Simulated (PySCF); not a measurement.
# C4H10OP2Si: magnetic properties

Aim: compute the magnetic properties of C4H10OP2Si (`O=[P@@]1(P)C=C([SiH3])CC1`).

Computed with PySCF 2.14.0 and routines of our own; the level stands in each step. Atoms count from 0.

## (1) The starting structure

18 atoms, charge 0, multiplicity 1; geometry from: GFN2-xTB.

## (2) Magnetic properties: GIAO CAM-B3LYP/pcSseg-1

Job settings and geometry (Å):

```
{"job": {"kind": "mag", "xc": "CAM-B3LYP", "basis": "pcSseg-1", "isotopologues": 2}, "charge": 0, "multiplicity": 1}
O     -2.576124    -1.784101     0.309703
P     -1.708989    -0.632373     0.019325
P     -2.865790     1.219830    -0.143070
C     -0.249345    -0.364241     1.066871
C      0.837819    -0.094758     0.349508
Si     2.552793     0.233645     1.062369
C      0.634712    -0.023875    -1.143456
C     -0.670607    -0.727744    -1.504152
H     -1.769604     2.033297     0.130799
H     -3.220030     1.122826     1.199361
H     -0.290010    -0.434326     2.140966
H      3.471776    -0.762400     0.509669
H      2.962021     1.575706     0.637262
H      2.489193     0.152589     2.518950
H      1.486626    -0.461774    -1.668100
H      0.589380     1.032276    -1.428456
H     -1.170683    -0.287346    -2.367514
H     -0.511898    -1.790913    -1.701692
```

With the program's defaults for keys left out, this is: GIAO CAM-B3LYP/pcSseg-1 magnetisability, rotational g tensor and spin-rotation constants, non-relativistic, gas phase.

Run with:

```sh
> OMP_NUM_THREADS=1 python excited_run.py task.json out
```

One launch serves the whole session: the jobs run in the order shown.

What it wrote:

```text
coarse grid: 16504 points
cycle   1  E = -1205.4399901530  dE =  1.349e+00  |g| = 9.642e-01  |ddm| = 3.996e+00
cycle   2  E = -1205.0337860718  dE =  4.062e-01  |g| = 1.740e+00  |ddm| = 3.402e+00
cycle   3  E = -1205.6253144045  dE = -5.915e-01  |g| = 1.302e-01  |ddm| = 2.511e+00
cycle   4  E = -1205.6285397410  dE = -3.225e-03  |g| = 6.891e-02  |ddm| = 2.240e-01
cycle   5  E = -1205.6297008133  dE = -1.161e-03  |g| = 7.544e-03  |ddm| = 6.864e-02
cycle   6  E = -1205.6297187589  dE = -1.795e-05  |g| = 3.244e-03  |ddm| = 1.928e-02
cycle   7  E = -1205.6297216239  dE = -2.865e-06  |g| = 5.352e-04  |ddm| = 5.288e-03
final grid: 145544 points
cycle   8  E = -1205.6966640064  dE = -2.210e-05  |g| = 3.370e-03  |ddm| = 1.711e-02
cycle   9  E = -1205.6966630071  dE =  9.993e-07  |g| = 4.130e-03  |ddm| = 7.252e-03
cycle  10  E = -1205.6966664892  dE = -3.482e-06  |g| = 7.461e-04  |ddm| = 4.602e-03
cycle  11  E = -1205.6966665794  dE = -9.018e-08  |g| = 1.728e-04  |ddm| = 8.457e-04
cycle  12  E = -1205.6966665860  dE = -6.596e-09  |g| = 5.973e-05  |ddm| = 2.647e-04
cycle  13  E = -1205.6966665868  dE = -7.963e-10  |g| = 1.836e-05  |ddm| = 8.338e-05
converged SCF energy = -1205.6966665868

Magnetisability tensor (1e-30 J/T^2)
    -1545.38       -1.82       -8.33
       -1.82    -1736.23      -33.62
       -8.33      -33.62    -1393.52
isotropic -1558.38   principal values   -1739.53  -1545.77  -1389.83
isotropic susceptibility -93.848 1e-6 cm^3/mol

Inertial axes            a          b          c
rot. const./GHz      2.1893     0.6722     0.6445
chi total           -92.981   -104.595    -83.967
chi diamagnetic    -698.435  -1878.814  -1931.842
chi paramagnetic    605.453   1774.219   1847.874
quadrupole/D A       -5.693     -1.947      7.640
g nuclear            0.5847     0.5516     0.5432
g electronic        -0.6227    -0.5603    -0.5595
g total             -0.0380    -0.0087    -0.0163

Spin-rotation constants (kHz, H = +C I.J)
atom  isotope        aa         bb         cc
  1    31P        3.750      1.165      1.115
  2    31P        2.506      0.629      0.810
  8     1H       -0.049     -0.038     -0.080
  9     1H       -0.239     -0.073      0.018
 10     1H       -0.208     -0.088      0.075
 11     1H       -0.107     -0.012     -0.054
 12     1H       -0.182     -0.000     -0.044
 13     1H       -0.197     -0.066      0.024
 14     1H       -0.107     -0.053     -0.035
 15     1H       -0.246     -0.003     -0.049
 16     1H       -0.161     -0.078     -0.004
 17     1H       -0.267      0.021     -0.068
  0    17O*      -0.427     -0.114     -0.075
  3    13C*       0.852      0.126      0.321
  4    13C*       1.052      0.085      0.320
  5   29Si*      -1.139     -0.395     -0.347
  6    13C*       0.392      0.114      0.102
  7    13C*       0.397      0.117      0.107
* in the singly substituted isotopologue

Isotopologues: g along a, b, c
2H    at 8,9,10,11,12,1    -0.0326    -0.0093    -0.0138
18O   at 0                 -0.0368    -0.0084    -0.0162
```

Wall time 51 s (1 thread of Intel Xeon 6975P-C, shared host); peak memory 1.2 GiB.

Key values:

```tsv
quantity	value
magnetisability	-1558·10⁻³⁰ J/T²
molar susceptibility	-93.8·10⁻⁶ cm³/mol
rotational g (a, b, c)	-0.0380, -0.0087, -0.0163
```

## (3) Magnetic properties: GIAO X3LYP/6-31G

The job, as its differences from that of step 2:

```diff
@@ -1,2 +1,2 @@
-{"job": {"kind": "mag", "xc": "CAM-B3LYP", "basis": "pcSseg-1", "isotopologues": 2}, "charge": 0, "multiplicity": 1}
+{"job": {"kind": "mag", "xc": "X3LYP", "basis": "6-31G", "scf": {"aux": "def2-universal-jkfit"}}, "charge": 0, "multiplicity": 1}
 O     -2.576124    -1.784101     0.309703
```

Level: GIAO X3LYP/6-31G magnetisability, rotational g tensor and spin-rotation constants, non-relativistic, gas phase.

What it wrote:

```text
final grid: 145544 points
cycle   1  E = -1205.1402689525  dE =  1.438e+00  |g| = 9.963e-01  |ddm| = 4.322e+00
cycle   2  E = -1203.3253916673  dE =  1.815e+00  |g| = 2.823e+00  |ddm| = 6.730e+00
cycle   3  E = -1205.3362036183  dE = -2.011e+00  |g| = 3.308e-01  |ddm| = 5.913e+00
cycle   4  E = -1205.3639409585  dE = -2.774e-02  |g| = 1.616e-01  |ddm| = 8.060e-01
cycle   5  E = -1205.3705252186  dE = -6.584e-03  |g| = 4.798e-02  |ddm| = 2.258e-01
cycle   6  E = -1205.3711537961  dE = -6.286e-04  |g| = 1.478e-02  |ddm| = 7.288e-02
cycle   7  E = -1205.3712064163  dE = -5.262e-05  |g| = 5.572e-03  |ddm| = 2.609e-02
cycle   8  E = -1205.3712158119  dE = -9.396e-06  |g| = 8.311e-04  |ddm| = 1.106e-02
cycle   9  E = -1205.3712159702  dE = -1.583e-07  |g| = 1.949e-04  |ddm| = 1.712e-03
cycle  10  E = -1205.3712159819  dE = -1.169e-08  |g| = 6.244e-05  |ddm| = 4.674e-04
cycle  11  E = -1205.3712159830  dE = -1.075e-09  |g| = 1.458e-05  |ddm| = 1.033e-04
cycle  12  E = -1205.3712159831  dE = -5.366e-11  |g| = 3.324e-06  |ddm| = 3.038e-05
converged SCF energy = -1205.3712159831

Magnetisability tensor (1e-30 J/T^2)
    -1656.84       31.30      -18.18
       31.30    -1835.82      -36.25
      -18.18      -36.25    -1507.32
isotropic -1666.66   principal values   -1844.33  -1655.27  -1500.37
isotropic susceptibility -100.368 1e-6 cm^3/mol

Inertial axes            a          b          c
rot. const./GHz      2.1893     0.6722     0.6445
chi total           -99.834   -110.846    -90.426
chi diamagnetic    -698.548  -1880.301  -1933.977
chi paramagnetic    598.714   1769.455   1843.551
quadrupole/D A       -7.616     -1.536      9.152
g nuclear            0.5847     0.5516     0.5432
g electronic        -0.6158    -0.5588    -0.5582
g total             -0.0311    -0.0072    -0.0150

Spin-rotation constants (kHz, H = +C I.J)
atom  isotope        aa         bb         cc
  1    31P        3.235      1.036      0.987
  2    31P        2.225      0.565      0.713
  8     1H       -0.068     -0.046     -0.084
  9     1H       -0.267     -0.082      0.012
 10     1H       -0.225     -0.091      0.065
 11     1H       -0.134     -0.019     -0.059
 12     1H       -0.208     -0.007     -0.050
 13     1H       -0.223     -0.072      0.018
 14     1H       -0.121     -0.056     -0.040
 15     1H       -0.256     -0.006     -0.053
 16     1H       -0.174     -0.081     -0.011
 17     1H       -0.287      0.014     -0.072
  0    17O*      -0.425     -0.117     -0.071
  3    13C*       0.741      0.116      0.280
  4    13C*       0.916      0.078      0.279
  5   29Si*      -0.941     -0.339     -0.292
  6    13C*       0.345      0.105      0.090
  7    13C*       0.347      0.106      0.093
* in the singly substituted isotopologue
```

It took 19 s on 1 thread of Intel Xeon 6975P-C, shared host; peak memory 0.7 GiB.

From this job:

```tsv
quantity	value
magnetisability	-1667·10⁻³⁰ J/T²
molar susceptibility	-100.4·10⁻⁶ cm³/mol
rotational g (a, b, c)	-0.0311, -0.0072, -0.0150
```

## (4) Magnetic properties: GIAO HCTH407/MINI

The job, as its differences from that of step 3:

```diff
@@ -1,2 +1,2 @@
-{"job": {"kind": "mag", "xc": "X3LYP", "basis": "6-31G", "scf": {"aux": "def2-universal-jkfit"}}, "charge": 0, "multiplicity": 1}
+{"job": {"kind": "mag", "xc": "HCTH407", "basis": "MINI", "grid": 0, "scf": {"max_cycle": 78}}, "charge": 0, "multiplicity": 1}
 O     -2.576124    -1.784101     0.309703
```

Level: GIAO HCTH407/MINI magnetisability, rotational g tensor and spin-rotation constants, non-relativistic, gas phase.

What it wrote:

```text
final grid: 16504 points
cycle   1  E = -1198.4776342629  dE =  9.538e-01  |g| = 7.086e-01  |ddm| = 6.516e+00
cycle   2  E = -1191.9558167556  dE =  6.522e+00  |g| = 3.947e+00  |ddm| = 8.538e+00
cycle   3  E = -1198.6069741047  dE = -6.651e+00  |g| = 5.804e-01  |ddm| = 7.168e+00
cycle   4  E = -1198.7015076557  dE = -9.453e-02  |g| = 2.659e-01  |ddm| = 1.262e+00
cycle   5  E = -1198.7191973758  dE = -1.769e-02  |g| = 1.419e-01  |ddm| = 3.841e-01
cycle   6  E = -1198.7233718031  dE = -4.174e-03  |g| = 8.492e-02  |ddm| = 1.771e-01
cycle   7  E = -1198.7255716254  dE = -2.200e-03  |g| = 2.602e-02  |ddm| = 2.185e-01
cycle   8  E = -1198.7259182896  dE = -3.467e-04  |g| = 2.767e-03  |ddm| = 8.249e-02
cycle   9  E = -1198.7259214183  dE = -3.129e-06  |g| = 6.049e-04  |ddm| = 7.878e-03
cycle  10  E = -1198.7259215203  dE = -1.020e-07  |g| = 2.650e-04  |ddm| = 1.818e-03
cycle  11  E = -1198.7259215554  dE = -3.511e-08  |g| = 3.410e-05  |ddm| = 8.941e-04
cycle  12  E = -1198.7259215559  dE = -4.711e-10  |g| = 6.885e-06  |ddm| = 8.814e-05
converged SCF energy = -1198.7259215559

Magnetisability tensor (1e-30 J/T^2)
    -1849.58       63.45      -17.06
       63.45    -1986.69      -30.86
      -17.06      -30.86    -1665.38
isotropic -1833.88   principal values   -2013.03  -1829.14  -1659.49
isotropic susceptibility -110.439 1e-6 cm^3/mol

Inertial axes            a          b          c
rot. const./GHz      2.1893     0.6722     0.6445
chi total          -111.288   -120.021   -100.008
chi diamagnetic    -718.912  -1901.160  -1953.554
chi paramagnetic    607.624   1781.140   1853.546
quadrupole/D A       -7.450     -0.530      7.980
g nuclear            0.5847     0.5516     0.5432
g electronic        -0.6250    -0.5625    -0.5612
g total             -0.0402    -0.0109    -0.0180

Spin-rotation constants (kHz, H = +C I.J)
atom  isotope        aa         bb         cc
  1    31P        1.493      0.440      0.476
  2    31P        1.258      0.312      0.306
  8     1H       -0.086     -0.056     -0.088
  9     1H       -0.279     -0.092      0.007
 10     1H       -0.248     -0.097      0.060
 11     1H       -0.178     -0.025     -0.069
 12     1H       -0.253     -0.012     -0.057
 13     1H       -0.268     -0.083      0.015
 14     1H       -0.147     -0.062     -0.050
 15     1H       -0.283     -0.012     -0.062
 16     1H       -0.193     -0.084     -0.017
 17     1H       -0.296      0.008     -0.079
  0    17O*      -0.612     -0.195     -0.085
  3    13C*       0.594      0.069      0.234
  4    13C*       0.670      0.039      0.191
  5   29Si*      -0.328     -0.163     -0.148
  6    13C*       0.272      0.075      0.067
  7    13C*       0.262      0.059      0.066
* in the singly substituted isotopologue
```

It took 6.7 s on 1 thread of Intel Xeon 6975P-C, shared host; peak memory 0.47 GiB.

The run ended normally, but its values are not to be used for the molecule: grid level 0 is too coarse; the basis MINI is minimal.

## (5) The levels compared

```tsv
level	ξ (10⁻³⁰ J/T²)	g(a)	g(b)	gap (eV)	functions	time
GIAO CAM-B3LYP/pcSseg-1	-1558	-0.0380	-0.0087	8.53	207	51 s
GIAO X3LYP/6-31G	-1667	-0.0311	-0.0072	5.81	104	19 s
```

## (6) Summary of results

| quantity | value |
| --- | --- |
| magnetisability (step 2, GIAO CAM-B3LYP/pcSseg-1) | -1558·10⁻³⁰ J/T² |
| molar susceptibility (step 2, GIAO CAM-B3LYP/pcSseg-1) | -93.8·10⁻⁶ cm³/mol |
| rotational g (a, b, c) (step 2, GIAO CAM-B3LYP/pcSseg-1) | -0.0380, -0.0087, -0.0163 |
| magnetisability over the levels | -1667 to -1558·10⁻³⁰ J/T² |
| runs | 0 failed, 1 ended on unsound input |

What this shows: The magnetisability spreads by 6.7 % over 2 levels, from GIAO X3LYP/6-31G (19 s) to GIAO CAM-B3LYP/pcSseg-1 (51 s); the runs took 19 s to 51 s. Two levels can agree by chance, so this spread shows no convergence. Vibrational averaging and real surroundings are missing from these values.
